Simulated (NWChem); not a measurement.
# C3H8Si (SMILES CC(C)[SiH]) at 4 levels

Wanted: a comparison of 4 runs (HF/STO-3G, HF/3-21G, B3LYP/6-31G*) of C3H8Si. 

The results are computed with NWChem 7.3.0.

**1. The structure to begin with**

C3H8Si has 12 atoms, charge 0, and is taken as a singlet. As SMILES, `CC(C)[SiH]`. The shape is that of a PBE0-D4/def2-TZVP optimisation. This is one conformer, not always the lowest.

Bond lengths: C1–C2 1.513 Å, C2–C3 1.532 Å, C2–Si4 1.900 Å, C1–H5 1.093 Å, C1–H6 1.093 Å, C1–H7 1.096 Å, C2–H8 1.091 Å, C3–H9 1.089 Å, C3–H10 1.146 Å, C3–H11 1.090 Å, Si4–H12 1.529 Å. Some angles: C1–C2–C3 114.4°, C1–C2–Si4 122.7°, C3–C2–Si4 84.0°, C1–C2–H8 111.2°, C3–C2–H8 110.2°, Si4–C2–H8 111.4°, C2–C1–H5 111.1°, C2–C1–H6 110.7°, C2–C1–H7 112.0°, C2–C3–H9 112.0°.

**2. Energy and gradient at HF/STO-3G (run 1)**

File c3h8si.nw:

```
start c3h8si
title "C3H8Si gradient"
memory 2200 mb
geometry units bohr noautosym nocenter noautoz
C  -0.47828968  1.71398160 -2.00840093
C   0.18443727 -0.82448751 -0.86965196
C   1.49269467 -0.67557709  1.70850139
Si -2.20908984 -2.84536063  0.88363594
H  -1.58755892  1.48815932 -3.73504369
H  -1.60740104  2.83251049 -0.68861620
H   1.20980266  2.80888891 -2.49897383
H   1.31184788 -1.95473270 -2.17394093
H   1.41805048  1.22057410  2.50388712
H   0.53800503 -1.91032414  3.20988880
H   3.41567997 -1.41257028  1.71681618
H  -3.54285854 -0.54537496  2.01633777
end
basis spherical bse
* library STO-3G
end
scf
thresh 1e-08
maxiter 80
print low
end
task scf gradient
```

Launch:

```sh
$ nwchem c3h8si.nw > c3h8si.out
```

Standard output:

```text
[...]
  functions       =    32
[...]
  wavefunction    = RHF
[...]
         Total SCF energy =   -402.396874643537
      One-electron energy =   -873.982079089204
      Two-electron energy =    311.594231426784
 Nuclear repulsion energy =    159.990973018882
        Time for solution =      2.2s
[...]
                         RHF ENERGY GRADIENTS
    atom               coordinates                        gradient
                 x          y          z           x          y          z
   1 C      -0.478290   1.713982  -2.008401    0.003417  -0.019577   0.007365
   2 C       0.184437  -0.824488  -0.869652    0.015910   0.036411  -0.007058
   3 C       1.492695  -0.675577   1.708501   -0.019783   0.001193  -0.031706
   4 Si     -2.209090  -2.845361   0.883636    0.028208  -0.024486   0.002485
   5 H      -1.587559   1.488159  -3.735044   -0.002949   0.000345  -0.003809
   6 H      -1.607401   2.832510  -0.688616   -0.003870   0.001771   0.004414
   7 H       1.209803   2.808889  -2.498974    0.005559   0.002747  -0.001893
   8 H       1.311848  -1.954733  -2.173941    0.000971  -0.007568  -0.003600
   9 H       1.418050   1.220574   2.503887   -0.005377   0.003021   0.001578
  10 H       0.538005  -1.910324   3.209889   -0.008300  -0.012564   0.015959
  11 H       3.415680  -1.412570   1.716816    0.000521  -0.007564   0.001803
[...]
```

Run time: 3.3 s. Hardware: 1 thread of Intel Xeon Platinum 8488C (Sapphire Rapids), shared host; peak memory 0.099 GiB.

**3. Energy and forces at HF/3-21G (run 2)**

File input.nw:

```
start input
memory 2200 mb

geometry units angstrom noautosym nocenter noautoz
 C    -0.253100    0.907000   -1.062800
 C     0.097600   -0.436300   -0.460200
 C     0.789900   -0.357500    0.904100
 Si   -1.169000   -1.505700    0.467600
 H    -0.840100    0.787500   -1.976500
 H    -0.850600    1.498900   -0.364400
 H     0.640200    1.486400   -1.322400
 H     0.694200   -1.034400   -1.150400
 H     0.750400    0.645900    1.325000
 H     0.284700   -1.010900    1.698600
 H     1.807500   -0.747500    0.908500
 H    -1.874800   -0.288600    1.067000
end

basis spherical bse
 * library 3-21G
end

scf
 thresh 1e-08
 maxiter 80
 print low
end

task scf gradient
```

Launch:

```sh
$ nwchem input.nw > input.out
```

Standard output:

```text
[...]
  functions       =    56
[...]
  wavefunction    = RHF
[...]
         Total SCF energy =   -404.939952344793
      One-electron energy =   -873.815869595595
      Two-electron energy =    308.884932583622
 Nuclear repulsion energy =    159.990984667181
        Time for solution =      2.9s
[...]
                         RHF ENERGY GRADIENTS
    atom               coordinates                        gradient
                 x          y          z           x          y          z
   1 C      -0.478290   1.713981  -2.008401    0.004486  -0.013809   0.004377
   2 C       0.184437  -0.824487  -0.869652   -0.009061   0.011232   0.015912
   3 C       1.492695  -0.675577   1.708501   -0.021509  -0.005556  -0.025090
   4 Si     -2.209090  -2.845360   0.883636    0.028520   0.013883   0.005759
   5 H      -1.587559   1.488159  -3.735043   -0.003110   0.000076  -0.004329
   6 H      -1.607401   2.832510  -0.688616   -0.003243   0.002618   0.003838
   7 H       1.209803   2.808889  -2.498974    0.004462   0.003929  -0.001886
   8 H       1.311848  -1.954733  -2.173941    0.003432  -0.005087  -0.004315
   9 H       1.418050   1.220574   2.503887   -0.002263   0.005877   0.003013
  10 H       0.538005  -1.910324   3.209889   -0.010375  -0.008154   0.002464
  11 H       3.415680  -1.412570   1.716816    0.005000  -0.005260   0.001644
[...]
```

It took 3.9 s on 1 thread of Intel Xeon Platinum 8488C (Sapphire Rapids), shared host; peak memory 0.097 GiB.

Run 3 isn't shown in full; the table further down has it.

**4. Energy and gradient at B3LYP/6-31G(d) (Cartesian functions) (run 4)**

File mol.nw:

```
start mol
memory stack 880 mb heap 220 mb global 1100 mb

geometry units angstrom noautosym nocenter noautoz
  C     -0.253100     0.907000    -1.062800
  C      0.097600    -0.436300    -0.460200
  C      0.789900    -0.357500     0.904100
  Si    -1.169000    -1.505700     0.467600
  H     -0.840100     0.787500    -1.976500
  H     -0.850600     1.498900    -0.364400
  H      0.640200     1.486400    -1.322400
  H      0.694200    -1.034400    -1.150400
  H      0.750400     0.645900     1.325000
  H      0.284700    -1.010900     1.698600
  H      1.807500    -0.747500     0.908500
  H     -1.874800    -0.288600     1.067000
end

basis
  * library 6-31G*
end

dft
  xc b3lyp
  grid xfine
  convergence energy 1e-08
  iterations 100
  mulliken
end

task dft gradient
```

Launch:

```sh
$ nwchem mol.nw > mol.out
```

Standard output:

```text
[...]
          Wavefunction type:  closed shell.
          No. of atoms     :    12
          No. of electrons :    40
[...]
          Charge           :     0
          Spin multiplicity:     1
[...]
          AO basis - number of functions:    80
[...]
              XC Information
              --------------
                         B3LYP Method XC Potential
                     Hartree-Fock (Exact) Exchange  0.200
                        Slater Exchange Functional  0.800 local
                    Becke 1988 Exchange Functional  0.720 non-local
              Lee-Yang-Parr Correlation Functional  0.810
                  VWN I RPA Correlation Functional  0.190 local
[...]
 d= 0,ls=0.0,diis     1   -408.5196728722 -5.69D+02  8.76D-03  4.18D-01     4.8
[...]
 d= 0,ls=0.0,diis     8   -408.5609513495  6.36D-09  5.53D-06  2.41D-07    34.5
         Total DFT energy =     -408.560951349532
      One electron energy =     -877.245330217297
           Coulomb energy =      348.865267501025
    Exchange-Corr. energy =      -40.171873300440
 Nuclear repulsion energy =      159.990984667181
[...]
      Total Density - Mulliken Population Analysis
     ---------------------------------------------
    Atom       Charge   Shell Charges
 -----------   ------   -------------------------------------------------------
    1 C    6     6.44   1.99  0.68  2.12  0.63  0.99  0.03
    2 C    6     6.23   1.99  0.68  2.09  0.59  0.86  0.02
    3 C    6     6.53   1.99  0.68  2.11  0.68  1.03  0.03
    4 Si  14    13.82   2.00  1.99  5.96  1.26  1.50  0.60  0.46  0.05
    5 H    1     0.85   0.53  0.32
    6 H    1     0.85   0.53  0.32
    7 H    1     0.86   0.53  0.33
    8 H    1     0.85   0.53  0.32
    9 H    1     0.80   0.52  0.28
   10 H    1     0.85   0.53  0.32
[...]
  wavefunction    = closed shell
[...]
```

It took 45 s on 1 thread of Intel Xeon Platinum 8488C (Sapphire Rapids), shared host; peak memory 0.16 GiB.

**5. Overview of the runs**

| run | level | iteration cap | module | energy (Eh) | largest force (eV/Å) | wall time |
| --- | --- | --- | --- | --- | --- | --- |
| 1 | HF/STO-3G | 80 | scf | -402.396875 | 2.075 | 3.3 s |
| 2 | HF/3-21G | 80 | scf | -404.939952 | 1.723 | 3.9 s |
| 3 | B3LYP/6-31G* (spherical functions) | 100 | dft | -408.557072 | 0.571 | 43 s |
| 4 | B3LYP/6-31G* (Cartesian functions) | 100 | dft | -408.560951 | 0.570 | 45 s |

**6. Results**

```
                       quantity          value
            run 4: total energy  -408.56095 Eh
           run 4: dipole moment         1.93 D
             run 4: HOMO energy       -5.79 eV
             run 4: LUMO energy       -1.39 eV
           run 4: HOMO–LUMO gap        4.40 eV
run 4: largest force on an atom     0.570 eV/Å
```

In words: In run 1 the basis is minimal, so the values are rough. All runs together took 95 s, the longest 45 s.
